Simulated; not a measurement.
# Monolayer of WSe2, 48 atoms

What do PBEsol, HSE06 and r²SCAN give for the perfect crystal in this cell, and at what cost?

Method: density functional theory, PAW datasets, plane waves.

### Step 1. The system as built

48 atoms (16 W, 32 Se); a = 13.081 Å, b = 13.081 Å, c = 18.000 Å, α = 90.00°, β = 90.00°, γ = 120.00°.

Plan of the steps: (2) PBEsol single point at the Γ point alone, on 1 × NVIDIA GB300 with 8 threads of Arm Neoverse-V2; (3) HSE06 single point at the Γ point alone, on 1 × NVIDIA GB300 with 8 threads of Arm Neoverse-V2; (4) r²SCAN single point at the Γ point alone, on 1 × NVIDIA GB300 with 8 threads of Arm Neoverse-V2.

### Step 2. Single point with PBEsol

in.yaml

```yaml
crystal:
  lattice:
    - [13.081124, 0.000000, 0.000000]
    - [-6.540562, 11.328586, 0.000000]
    - [0.000000, 0.000000, 18.000000]
  atoms:
    - { symbol: W, position: [0.083333, 0.166667, 0.500000] }
    - { symbol: W, position: [0.083333, 0.416667, 0.500000] }
    - { symbol: W, position: [0.083333, 0.666667, 0.500000] }
    - { symbol: W, position: [0.083333, 0.916667, 0.500000] }
    - { symbol: W, position: [0.333333, 0.166667, 0.500000] }
    - { symbol: W, position: [0.333333, 0.416667, 0.500000] }
    - { symbol: W, position: [0.333333, 0.666667, 0.500000] }
    - { symbol: W, position: [0.333333, 0.916667, 0.500000] }
    - { symbol: W, position: [0.583333, 0.166667, 0.500000] }
    - { symbol: W, position: [0.583333, 0.416667, 0.500000] }
    - { symbol: W, position: [0.583333, 0.666667, 0.500000] }
    - { symbol: W, position: [0.583333, 0.916667, 0.500000] }
    - { symbol: W, position: [0.833333, 0.166667, 0.500000] }
    - { symbol: W, position: [0.833333, 0.416667, 0.500000] }
    - { symbol: W, position: [0.833333, 0.666667, 0.500000] }
    - { symbol: W, position: [0.833333, 0.916667, 0.500000] }
    - { symbol: Se, position: [0.166667, 0.083333, 0.592929] }
    - { symbol: Se, position: [0.166667, 0.333333, 0.592929] }
    - { symbol: Se, position: [0.166667, 0.583333, 0.592929] }
    - { symbol: Se, position: [0.166667, 0.833333, 0.592929] }
    - { symbol: Se, position: [0.416667, 0.083333, 0.592929] }
    - { symbol: Se, position: [0.416667, 0.333333, 0.592929] }
    - { symbol: Se, position: [0.416667, 0.583333, 0.592929] }
    - { symbol: Se, position: [0.416667, 0.833333, 0.592929] }
    - { symbol: Se, position: [0.666667, 0.083333, 0.592929] }
    - { symbol: Se, position: [0.666667, 0.333333, 0.592929] }
    - { symbol: Se, position: [0.666667, 0.583333, 0.592929] }
    - { symbol: Se, position: [0.666667, 0.833333, 0.592929] }
    - { symbol: Se, position: [0.916667, 0.083333, 0.592929] }
    - { symbol: Se, position: [0.916667, 0.333333, 0.592929] }
    - { symbol: Se, position: [0.916667, 0.583333, 0.592929] }
    - { symbol: Se, position: [0.916667, 0.833333, 0.592929] }
    - { symbol: Se, position: [0.166667, 0.083333, 0.407071] }
    - { symbol: Se, position: [0.166667, 0.333333, 0.407071] }
    - { symbol: Se, position: [0.166667, 0.583333, 0.407071] }
    - { symbol: Se, position: [0.166667, 0.833333, 0.407071] }
    - { symbol: Se, position: [0.416667, 0.083333, 0.407071] }
    - { symbol: Se, position: [0.416667, 0.333333, 0.407071] }
    - { symbol: Se, position: [0.416667, 0.583333, 0.407071] }
    - { symbol: Se, position: [0.416667, 0.833333, 0.407071] }
    - { symbol: Se, position: [0.666667, 0.083333, 0.407071] }
    - { symbol: Se, position: [0.666667, 0.333333, 0.407071] }
    - { symbol: Se, position: [0.666667, 0.583333, 0.407071] }
    - { symbol: Se, position: [0.666667, 0.833333, 0.407071] }
    - { symbol: Se, position: [0.916667, 0.083333, 0.407071] }
    - { symbol: Se, position: [0.916667, 0.333333, 0.407071] }
    - { symbol: Se, position: [0.916667, 0.583333, 0.407071] }
    - { symbol: Se, position: [0.916667, 0.833333, 0.407071] }
kpoints:
  mp_grid: { grid: [1, 1, 1] }
hamiltonian:
  xc: pbesol
scf:
  occupations: { method: fermi_dirac, width: 0.01 }
output:
  forces: true
  eigenvalues: true
  stress: true
  populations: true
  eigenstates: { kpoints: [[0, 0, 0]], e_range: [-6.0, 6.0], localisation: true }
```

From the report of the run (the log itself wasn't saved):

```
                   item             value
            plane waves             52093
               k points                 1
                  bands               442
              electrons               736
         SCF iterations                 8
       free energy (eV)      -337708.4484
E at zero smearing (eV)      -337708.4484
      Fermi energy (eV)             2.082
   largest force (eV/Å)  0.064 on atom 17
         pressure (GPa)             -0.10
```

Run time: 5.4 s. Hardware: 1 × NVIDIA GB300 with 8 threads of Arm Neoverse-V2, shared host; peak host memory 2.9 GiB.

At the Γ point alone the filled levels end at 0.910 eV and the empty ones begin at 3.273 eV, a spacing of 2.36 eV.

Frontier states and how far they spread:

```
level (eV)  spin  filling  atoms sharing it  main element  its share  largest atom
     -0.09  both     2.00              24.2             W       0.67             –
      0.00  both     2.00              35.5             W       0.61             –
      2.36  both     0.00              32.6             W       0.50             –
      2.36  both     0.00              32.9             W       0.50             –
      2.36  both     0.00              33.3             W       0.50             –
      2.36  both     0.00              33.5             W       0.50             –
      2.36  both     0.00              34.0             W       0.50             –
      2.36  both     0.00              34.1             W       0.50             –
```

Planar mean of the electrostatic potential energy along c, from the vacuum level:

z (Å), v (eV) and a bar:
```
     0.00       0.00 ##############################
     0.29       0.00 ##############################
     0.58       0.00 ##############################
     0.86       0.00 ##############################
     1.15       0.00 ##############################
     1.58       0.00 ##############################
     1.87       0.00 ##############################
     2.16       0.00 ##############################
     2.45       0.00 ##############################
     2.74       0.00 ##############################
     3.02       0.00 ##############################
     3.31       0.00 ##############################
     3.60       0.00 ##############################
     3.89       0.00 ##############################
     4.18      -0.01 ##############################
     4.61      -0.02 ##############################
     4.90      -0.04 ##############################
     5.18      -0.09 ##############################
     5.47      -0.20 ##############################
     5.76      -0.48 #############################
     6.05      -1.16 ############################
     6.34      -2.87 ##########################
     6.62      -6.59 #####################
     6.91      -9.01 #################
     7.20      -9.85 ################
     7.63     -10.41 ###############
     7.92     -10.79 ###############
     8.21     -11.68 ##############
     8.50     -15.92 ########
     8.78     -20.27 #
     9.07     -21.29 
     9.36     -18.38 ####
     9.65     -13.42 ###########
     9.94     -10.98 ###############
    10.22     -10.62 ###############
    10.66     -10.05 ################
    10.94      -9.53 #################
    11.23      -8.10 ###################
    11.52      -4.61 #######################
    11.81      -1.80 ###########################
    12.10      -0.75 #############################
    12.38      -0.31 ##############################
    12.67      -0.13 ##############################
    12.96      -0.06 ##############################
    13.25      -0.02 ##############################
    13.68      -0.01 ##############################
    13.97       0.00 ##############################
    14.26       0.00 ##############################
    14.54       0.00 ##############################
    14.83       0.00 ##############################
    15.12       0.00 ##############################
    15.41       0.00 ##############################
    15.70       0.00 ##############################
    15.98       0.00 ##############################
    16.27       0.00 ##############################
    16.70       0.00 ##############################
    16.99       0.00 ##############################
    17.28       0.00 ##############################
    17.57       0.00 ##############################
    17.86       0.00 ##############################
```

The top filled level lies 5.51 eV and the lowest empty level 3.15 eV below the vacuum level.

### Step 3. HSE06 on the same atoms

in.yaml, as its differences from that of step 2:

```diff
@@ -57,3 +57,3 @@
 hamiltonian:
-  xc: pbesol
+  xc: hse06
 scf:
@@ -63,3 +63,2 @@
   eigenvalues: true
-  stress: true
   populations: true
```

From the report of the run (the log itself wasn't saved):

```
                   item             value
            plane waves             52093
               k points                 1
                  bands               442
              electrons               736
         SCF iterations                21
   outer exchange loops                 3
       free energy (eV)      -341258.7293
E at zero smearing (eV)      -341258.7293
      Fermi energy (eV)             2.066
   largest force (eV/Å)  0.181 on atom 17
```

Run time: 71 s. Hardware: 1 × NVIDIA GB300 with 8 threads of Arm Neoverse-V2, shared host; peak host memory 7.3 GiB.

Spacing of the frontier levels at the Γ point alone: 2.97 eV (0.590 to 3.560 eV).

Frontier states and how far they spread:

```
level (eV)  spin  filling  atoms sharing it  main element  its share  largest atom
     -0.12  both     2.00              24.0             W       0.67             –
      0.00  both     2.00              35.5             W       0.61             –
      2.97  both     0.00              33.6            Se       0.50             –
      2.97  both     0.00              33.9            Se       0.50             –
      2.97  both     0.00              34.2            Se       0.50             –
      2.97  both     0.00              34.5            Se       0.50             –
      2.97  both     0.00              34.6            Se       0.50             –
      2.97  both     0.00              34.8            Se       0.50             –
```

The top filled level lies 5.87 eV and the lowest empty level 2.90 eV below the vacuum level.

### Step 4. r²SCAN single point

in.yaml, as its differences from that of step 3:

```diff
@@ -57,3 +57,3 @@
 hamiltonian:
-  xc: hse06
+  xc: r2scan
 scf:
```

From the report of the run (the log itself wasn't saved):

```
                   item             value
            plane waves             67631
               k points                 1
                  bands               442
              electrons               736
         SCF iterations                 8
       free energy (eV)      -341686.0210
E at zero smearing (eV)      -341686.0210
      Fermi energy (eV)             2.061
   largest force (eV/Å)  0.015 on atom 17
```

Run time: 9.6 s. Hardware: 1 × NVIDIA GB300 with 8 threads of Arm Neoverse-V2, shared host; peak host memory 5.9 GiB.

Top filled level 0.807 eV, lowest empty level 3.333 eV: 2.53 eV apart at the Γ point alone.

The states next to the gap (eigenstates.tsv), from the top filled level:

```
level (eV)  spin  filling  atoms sharing it  main element  its share  largest atom
     -0.12  both     2.00              24.8             W       0.68             –
      0.00  both     2.00              35.0             W       0.62             –
      2.53  both     0.00              32.3             W       0.52             –
      2.53  both     0.00              32.3             W       0.52             –
      2.53  both     0.00              32.8             W       0.52             –
      2.53  both     0.00              33.0             W       0.52             –
      2.53  both     0.00              33.9             W       0.52             –
      2.53  both     0.00              34.2             W       0.52             –
```

The top filled level lies 5.65 eV and the lowest empty level 3.12 eV below the vacuum level.

### Step 5. Results

| level | time | top filled to lowest empty (eV) | top filled below vacuum (eV) | energy (eV/atom) | pressure (GPa) |
| --- | --- | --- | --- | --- | --- |
| PBEsol | 5.4 s (GPU) | 2.36 | 5.51 | -7035.5927 | -0.10 |
| HSE06 | 71 s (GPU) | 2.97 | 5.87 | -7109.5569 | - |
| r²SCAN | 9.6 s (GPU) | 2.53 | 5.65 | -7118.4588 | - |

At the same k points, PBEsol gives a spacing 0.61 eV smaller and r²SCAN gives a spacing 0.44 eV smaller than the 2.97 eV of HSE06. The HSE06 single point took about 13 times as long as the PBEsol one on the same kind of device. Spin–orbit coupling is left out, which matters for the band edges of the heavier elements here. With one k point the spacing samples only the states that fold onto it, so it can exceed the gap over the zone.
